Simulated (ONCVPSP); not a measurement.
# Probing ONCVPSP with odd inputs (Ir, ONCV)

A potential is built and tested first. Its input is then changed in one place at a time, on purpose and often against sense, to learn how the program reacts.

Method: ONCVPSP 4.0.1, LDA (Perdew-Wang 92), scalar-relativistic.

9 further runs of the same task are left out: 7 that didn't finish, 2 set aside as unsound or not needed.

## Step 1: The design

Typed settings, in words:

- element: iridium (Ir, Z = 77)
- type: optimised norm-conserving Vanderbilt (ONCV)
- frozen core: [Kr] 4d10
- valence charge: 31
- reference configuration: 4f14 5s2 5p6 5d7 6s2
- partial waves: 5s+6s: rc 1.85 bohr, ncon 5, nbas 9, qcut 5 1/bohr, 2 projectors; 5p: rc 1.75 bohr, ncon 3, nbas 6, qcut 6.3 1/bohr, 2 projectors, debl 2.1 Ha; 5d: rc 1.75 bohr, ncon 4, nbas 9, qcut 7.1 1/bohr, 1 projector; 4f: rc 1.05 bohr, ncon 4, nbas 9, qcut 15.7 1/bohr, 2 projectors, debl 1.3 Ha
- local potential: polynomial inside 0.75 bohr (lpopt 5, dvloc0 3 Ha)
- core correction: not asked for

The outer shells as boxes (Hund's rule for the drawing; the calculation is spin-unpolarised):

```
[Kr] core
4d [↑↓][↑↓][↑↓][↑↓][↑↓]
4f [↑↓][↑↓][↑↓][↑↓][↑↓][↑↓][↑↓]
5s [↑↓]
5p [↑↓][↑↓][↑↓]
5d [↑↓][↑↓][↑ ][↑ ][↑ ]
6s [↑↓]
```

## Step 2: The input that generates

File Ir.dat:

```
# ATOM AND REFERENCE CONFIGURATION
# atsym  z   nc   nv     iexc    psfile
  Ir 77.00    9    5  -001012      upf
#
#   n    l    f
    1    0    2.00
    2    0    2.00
    2    1    6.00
    3    0    2.00
    3    1    6.00
    3    2   10.00
    4    0    2.00
    4    1    6.00
    4    2   10.00
    4    3   14.00
    5    0    2.00
    5    1    6.00
    5    2    7.00
    6    0    2.00
#
# PSEUDOPOTENTIAL AND OPTIMIZATION
# lmax
    3
#
#   l,   rc,      ep,       ncon, nbas, qcut
    0    1.85    0.00    5    9    5.00
    1    1.75    0.00    3    6    6.30
    2    1.75    0.00    4    9    7.10
    3    1.05    0.00    4    9   15.70
#
# LOCAL POTENTIAL
# lloc, lpopt,  rc(5),   dvloc0
    4    5    0.75    3.00
#
# VANDERBILT-KLEINMAN-BYLANDER PROJECTORs
# l, nproj, debl
    0    2    1.20
    1    2    2.10
    2    1    3.60
    3    2    1.30
#
# MODEL CORE CHARGE
# icmod, fcfact, rcfact
    0    0.00    0.00
#
# LOG DERIVATIVE ANALYSIS
# epsh1, epsh2, depsh
   -5.00    5.00    0.04
#
# OUTPUT GRID
# rlmax, drl
    6.00    0.01
#
# TEST CONFIGURATIONS
# ncnf
    4
# nvcnf
#   n    l    f
    5
    4    3   14.00
    5    0    2.00
    5    1    6.00
    5    2    7.00
    6    0    1.00
#
    5
    4    3   14.00
    5    0    2.00
    5    1    6.00
    5    2    7.00
    6    0    0.00
#
    5
    4    3   14.00
    5    0    2.00
    5    1    6.00
    5    2    6.00
    6    0    0.00
#
    5
    4    3   14.00
    5    0    2.00
    5    1    5.00
    5    2    7.00
    6    0    2.00
#
```

Started as:

```
$ oncvpsp.x < Ir.dat > Ir.out
```

Output in Ir.out (without the consistency checks and plot data):

```text
ONCVPSP  (Optimized Norm-Conservinng Vanderbilt PSeudopotential)
scalar-relativistic version 4.0.1

#   n    l    f        energy (Ha)
    1    0    2.00    -2.7957567E+03
    2    0    2.00    -4.8911782E+02
    2    1    6.00    -4.2505080E+02
    3    0    2.00    -1.1438594E+02
    3    1    6.00    -9.5657045E+01
    3    2   10.00    -7.5016426E+01
    4    0    2.00    -2.4377146E+01
    4    1    6.00    -1.8232964E+01
    4    2   10.00    -1.0689155E+01
    4    3   14.00    -2.2982629E+00
    5    0    2.00    -3.6123748E+00
    5    1    6.00    -2.0184380E+00
    5    2    7.00    -2.7031258E-01
    6    0    2.00    -2.4196379E-01

Reference configufation results
  iterations    25
  all-electron total energy (Ha)   -1.78174959D+04

Begin loop to  construct optimized pseudo wave functions
and semi-local pseudopoentials for all angular momenta

Calculating optimized projector #   1

 for l=   0

    Fraction of norm inside rc  0.987410
    Optimizing pswf for qcut=   4.99 a_B^-1,  ecut=  12.46 Ha
    Residual kinetic energy error=  7.21D-04 Ha

    Energy error per electron        Cutoff
         Ha          eV             Ha
         0.01000     0.27211        5.80
         0.00100     0.02721       10.62
         0.00010     0.00272       58.45
         0.00001     0.00027       69.57

Calculating optimized projector #   2

 for l=   0

    Fraction of norm inside rc  0.134672
    Optimizing pswf for qcut=   4.99 a_B^-1,  ecut=  12.46 Ha
    Residual kinetic energy error=  1.16D-03 Ha

    Energy error per electron        Cutoff
         Ha          eV             Ha
         0.01000     0.27211        5.17
         0.00100     0.02721       13.11
         0.00010     0.00272       62.44
         0.00001     0.00027       83.03

   Wellstate for l =  1  n =  6
     eigenvalue =   0.0816
     asymptotic potential =   0.5816
     half-point radius =  4.6127

Calculating optimized projector #   1

 for l=   1

    Fraction of norm inside rc  0.930568
    Optimizing pswf for qcut=   6.29 a_B^-1,  ecut=  19.80 Ha
    Residual kinetic energy error=  2.40D-06 Ha

    Energy error per electron        Cutoff
         Ha          eV             Ha
         0.01000     0.27211       11.01
         0.00100     0.02721       13.86
         0.00010     0.00272       16.17
         0.00001     0.00027       18.39

Calculating optimized projector #   2

 for l=   1

    Fraction of norm inside rc  0.061762
    Optimizing pswf for qcut=   6.29 a_B^-1,  ecut=  19.80 Ha
    Residual kinetic energy error=  8.88D-06 Ha

    Energy error per electron        Cutoff
         Ha          eV             Ha
         0.01000     0.27211        8.69
         0.00100     0.02721       11.69
         0.00010     0.00272       14.08
         0.00001     0.00027       17.93

Calculating optimized projector #   1

 for l=   2

    Fraction of norm inside rc  0.604110
    Optimizing pswf for qcut=   7.10 a_B^-1,  ecut=  25.23 Ha
    Residual kinetic energy error=  4.44D-06 Ha

    Energy error per electron        Cutoff
         Ha          eV             Ha
         0.01000     0.27211       13.96
         0.00100     0.02721       18.15
         0.00010     0.00272       21.47
         0.00001     0.00027       24.18

WARNING wellstate: negative energy specified for n= 5 l=  3
WARNING scattering state with energy  0.25000000
WARNING will be used for the first projector

   Wellstate for l =  3  n =  5
     eigenvalue =   0.2500
     asymptotic potential =   0.7500
     half-point radius = 11.8339

Calculating optimized projector #   1

 for l=   3

    Fraction of norm inside rc  0.957118
    Optimizing pswf for qcut=  15.71 a_B^-1,  ecut= 123.39 Ha
    Residual kinetic energy error=  1.46D-04 Ha

    Energy error per electron        Cutoff
         Ha          eV             Ha
         0.01000     0.27211      103.22
         0.00100     0.02721      114.38
         0.00010     0.00272      140.05
         0.00001     0.00027      328.31

Calculating optimized projector #   2

 for l=   3

    Fraction of norm inside rc  0.000172
    Optimizing pswf for qcut=  15.71 a_B^-1,  ecut= 123.39 Ha
    Residual kinetic energy error=  2.63D-07 Ha

    Energy error per electron        Cutoff
         Ha          eV             Ha
         0.01000     0.27211        1.55
         0.00100     0.02721       59.55
         0.00010     0.00272       85.67
         0.00001     0.00027      103.24

Construct Vanderbilt / Kleinmman-Bylander projectors

B matrix Hermiticity error, ll=   0
   1   2    5.5108E-04

  Orthonormal projector coefficients  2.5783E+01  2.7674E+00

B matrix Hermiticity error, ll=   1
   1   2    2.7694E-04

  Orthonormal projector coefficients  1.7276E+01  1.2673E+00

B matrix Hermiticity error, ll=   3
   1   2    4.6795E-05

  Orthonormal projector coefficients -2.1042E+01 -9.0751E+00

Pseudoatom total energy -467.593272

Diagnostic tests using Vanderbilt-Kleinman-Bylander pseudopotentials
  1 or more projectors used as specified by nproj input data

   l    rcore       rmatch      e in        delta e   norm test  slope test

   0   1.8545510   1.9108592  -3.6123748   0.0000048   1.0003293   1.0003024
   0   1.8545510   1.9108592  -0.2419638   0.0000018   1.0000303   1.0000215

   1   1.7573447   1.8107015  -2.0184380   0.0000030   1.0001765   1.0001788
   1   1.7573447   1.8107015   0.0815620   0.0000510   1.0003782   1.0003782

   2   1.7573447   1.8107015  -0.2703126  -0.0000015   1.0000000   1.0000087

   3   1.0505836   1.0824816  -2.2982629  -0.0000205   1.0005960   1.0006365
   3   1.0505836   1.0824816   0.2500000   0.0001190   1.0007165   1.0007165

 Testing for bound ghosts
   n   l    E NL Schr. Eq   E Basis Diag.   E Cutoff

       0                       -7.892704    102.42  WARNING - GHOST(-)
   1   0       -3.612370       -3.612365    102.42
   2   0       -0.241962       -0.223440    102.42

   2   1       -2.018435       -2.018423     50.66

   3   2       -0.270314       -0.267714    111.50

   4   3       -2.298283       -2.298233    448.64

 Testing for highly-localized positive-energy ghosts
       l    <radius>/rc     E Basis Diag.   E Cutoff

       1        0.364012        2.027041     50.66  WARNING - GHOST(+)

Test configuration 0

   n   l     f        eae           eps        diff
   1   0  2.0000-2795.75671994
   2   0  2.0000 -489.11781967
   2   1  6.0000 -425.05079746
   3   0  2.0000 -114.38593670
   3   1  6.0000  -95.65704526
   3   2 10.0000  -75.01642624
   4   0  2.0000  -24.37714647
   4   1  6.0000  -18.23296441
   4   2 10.0000  -10.68915483
   4   3 14.0000   -2.29826286   -2.29828338   -2.05D-05
   5   0  2.0000   -3.61237485   -3.61237007    4.78D-06
   5   1  6.0000   -2.01843801   -2.01843499    3.02D-06
   5   2  7.0000   -0.27031258   -0.27031412   -1.54D-06
   6   0  2.0000   -0.24196379   -0.24196203    1.76D-06

    Total energies and differences
      AE_ref= -1.78174959D+04  AE_tst= -1.78174959D+04  dif=  0.00D+00
      PS_ref= -4.67593272D+02  PS_tst= -4.67593272D+02  dif= -2.65D-10
      PSP excitation error=  2.65D-10

Test configuration 1

   n   l     f        eae           eps        diff
   1   0  2.0000-2796.06595495
   2   0  2.0000 -489.42475896
   2   1  6.0000 -425.35780450
   3   0  2.0000 -114.69331490
   3   1  6.0000  -95.96442441
   3   2 10.0000  -75.32360566
   4   0  2.0000  -24.68475077
   4   1  6.0000  -18.54055635
   4   2 10.0000  -10.99666975
   4   3 14.0000   -2.60579595   -2.60916542   -3.37D-03
   5   0  2.0000   -3.92038339   -3.92193874   -1.56D-03
   5   1  6.0000   -2.32715227   -2.32744067   -2.88D-04
   5   2  7.0000   -0.57273589   -0.57261433    1.22D-04
   6   0  1.0000   -0.51113844   -0.51130698   -1.69D-04

    Total energies and differences
      AE_ref= -1.78174959D+04  AE_tst= -1.78171219D+04  dif=  3.74D-01
      PS_ref= -4.67593272D+02  PS_tst= -4.67219058D+02  dif=  3.74D-01
      PSP excitation error= -2.01D-04

Test configuration 2

   n   l     f        eae           eps        diff
   1   0  2.0000-2796.41503036
   2   0  2.0000 -489.77069566
   2   1  6.0000 -425.70384221
   3   0  2.0000 -115.03952701
   3   1  6.0000  -96.31063823
   3   2 10.0000  -75.66959615
   4   0  2.0000  -25.03109912
   4   1  6.0000  -18.88687292
   4   2 10.0000  -11.34286169
   4   3 14.0000   -2.95188843   -2.95968510   -7.80D-03
   5   0  2.0000   -4.26612669   -4.26988411   -3.76D-03
   5   1  6.0000   -2.67292577   -2.67367832   -7.53D-04
   5   2  7.0000   -0.90804866   -0.90781000    2.39D-04

    Total energies and differences
      AE_ref= -1.78174959D+04  AE_tst= -1.78164662D+04  dif=  1.03D+00
      PS_ref= -4.67593272D+02  PS_tst= -4.66562805D+02  dif=  1.03D+00
      PSP excitation error= -7.45D-04

Test configuration 3

   n   l     f        eae           eps        diff
   1   0  2.0000-2796.93687982
   2   0  2.0000 -490.29433383
   2   1  6.0000 -426.22746969
   3   0  2.0000 -115.56050609
   3   1  6.0000  -96.83161825
   3   2 10.0000  -76.19108913
   4   0  2.0000  -25.55086473
   4   1  6.0000  -19.40656452
   4   2 10.0000  -11.86248938
   4   3 14.0000   -3.47051187   -3.47356600   -3.05D-03
   5   0  2.0000   -4.77608370   -4.77807189   -1.99D-03
   5   1  6.0000   -3.17335522   -3.17323107    1.24D-04
   5   2  6.0000   -1.36676075   -1.36611399    6.47D-04

    Total energies and differences
      AE_ref= -1.78174959D+04  AE_tst= -1.78153327D+04  dif=  2.16D+00
      PS_ref= -4.67593272D+02  PS_tst= -4.65429494D+02  dif=  2.16D+00
      PSP excitation error= -5.42D-04

Test configuration 4

   n   l     f        eae           eps        diff
   1   0  2.0000-2796.32029541
   2   0  2.0000 -489.66038424
   2   1  6.0000 -425.59524352
   3   0  2.0000 -114.92109542
   3   1  6.0000  -96.19242658
   3   2 10.0000  -75.55138164
   4   0  2.0000  -24.91098363
   4   1  6.0000  -18.76669550
   4   2 10.0000  -11.22199230
   4   3 14.0000   -2.82710010   -2.83446807   -7.37D-03
   5   0  2.0000   -4.10985696   -4.11771322   -7.86D-03
   5   1  5.0000   -2.49687448   -2.49972852   -2.85D-03
   5   2  7.0000   -0.68826088   -0.68752219    7.39D-04
   6   0  2.0000   -0.55766918   -0.55789700   -2.28D-04

    Total energies and differences
      AE_ref= -1.78174959D+04  AE_tst= -1.78152470D+04  dif=  2.25D+00
      PS_ref= -4.67593272D+02  PS_tst= -4.65340451D+02  dif=  2.25D+00
      PSP excitation error= -3.88D-03
```

Run time: 4.1 s. Hardware: 1 thread, shared host.

The projector energies used in the f channel were -2.298, 0.250 Ha; the program set a typed value aside.

Partial waves on a coarse radial grid (AE all-electron, PS pseudo):

```tsv
r (bohr)	5s AE	5s PS
0.093	0.1365	0.1902
0.185	0.2580	0.3707
0.278	-0.5046	0.5391
0.370	-0.6317	0.6870
0.463	-0.2149	0.8139
0.555	0.3302	0.9131
0.648	0.7827	0.9831
0.740	1.0647	1.0204
0.833	1.1937	1.0267
0.925	1.2061	1.0059
1.018	1.1424	0.9628
1.110	1.0372	0.9025
1.203	0.9122	0.8268
1.295	0.7856	0.7401
1.388	0.6641	0.6447
1.480	0.5550	0.5487
1.573	0.4582	0.4568
1.665	0.3759	0.3756
1.758	0.3057	0.3056
1.850	0.2478	0.2477
1.943	0.1995	0.1994
2.035	0.1604	0.1604
2.128	0.1282	0.1282
2.220	0.1025	0.1025
2.313	0.0816	0.0815
2.405	0.0649	0.0649
```

## Step 3: Transferability, from the output's test configurations

The tests as a table, with energies relative to 4f14 5s2 5p6 5d7 6s2.

```tsv
valence configuration	charge	ΔE all-electron (eV)	error AE − PS (meV)
4f14 5s2 5p6 5d7 6s1	+1	10.177	-5.5
4f14 5s2 5p6 5d7 6s0	+2	28.020	-20
4f14 5s2 5p6 5d6 6s0	+3	58.865	-15
4f14 5s2 5p5 5d7 6s2	+1	61.197	-106
```

## Step 4: Does it scatter like the atom?

Taken from the files of the generation run. The phase is arctan(r·R′/R) of the radial function R, unwrapped, with energies in Ha. A pole is an energy at which the radial function vanishes at the test radius. The pseudo phase is shifted by a multiple of π to meet the all-electron one at the reference energy. Levels narrower than the energy grid can be missing from the poles. The last column is the largest difference on the grid between −0.5 and +0.5 Ha.

| channel | radius (bohr) | reference (Ha) | poles AE | poles PS | window around the reference with phases within 0.05 rad (Ha) | largest difference near zero (rad) |
| --- | --- | --- | --- | --- | --- | --- |
| s | 1.88 | -0.24 | -3.48, 3.92 | -3.48, 3.83 | the whole range | 0.000 |
| p | 1.78 | -2.02 | -1.56 | -1.56, 2.05 | below 1.5 | 0.000 |
| d | 1.78 | -0.27 | 0.95 | 0.92 | below 2.1 | 0.002 |
| f | 1.06 | -2.30 | -1.77 | -1.77 | the whole range | 0.000 |

Phases (rad) along the scan:

```tsv
E (Ha)	d AE	d PS	p AE	p PS
-4.96	1.338	1.338	1.299	1.299
-4.48	1.321	1.320	1.267	1.266
-4.00	1.298	1.298	1.217	1.217
-3.52	1.270	1.269	1.131	1.131
-3.04	1.230	1.229	0.927	0.927
-2.56	1.172	1.170	0.049	0.049
-2.08	1.076	1.074	-1.254	-1.254
-1.60	0.889	0.886	-1.557	-1.557
-1.12	0.419	0.413	-1.684	-1.684
-0.64	-0.577	-0.580	-1.775	-1.775
-0.16	-1.182	-1.182	-1.866	-1.866
0.32	-1.417	-1.419	-1.986	-1.986
0.80	-1.541	-1.546	-2.181	-2.182
1.28	-1.627	-1.638	-2.572	-2.587
1.76	-1.702	-1.727	-3.303	-3.428
2.24	-1.785	-1.844	-3.939	-6.830
2.72	-1.896	-2.074	-4.247	-7.339
3.20	-2.088	-2.854	-4.403	-7.520
3.68	-2.516	-4.092	-4.495	-7.620
4.16	-3.402	-4.459	-4.556	-7.685
4.64	-4.050	-4.606	-4.600	-7.731
```

## Step 5: Plane-wave cutoff and ghosts

Read off the output, the cutoffs (Ha) at which the residual kinetic energy of the hardest occupied pseudo-wave falls to 1 and 0.1 mHa per electron: 114 Ha and 140 Ha.

The program's own ghost test: GHOST(-) flagged for s at -214.8 eV; GHOST(+) flagged for p at 55.2 eV.

Cutoff (Ha) at which the first wave of each channel reaches a given error (Ha per electron):

```tsv
error	s	p	d	f
1.0e-02	5.8	11.0	14.0	103.2
3.2e-03	6.9	12.6	16.1	108.8
1.0e-03	10.6	13.9	18.2	114.4
3.2e-04	33.5	15.2	19.8	119.1
1.0e-04	58.4	16.2	21.5	140.1
3.2e-05	65.2	17.2	22.8	287.1
1.0e-05	69.6	18.4	24.2	328.3
```

[end of part 1 of 2]
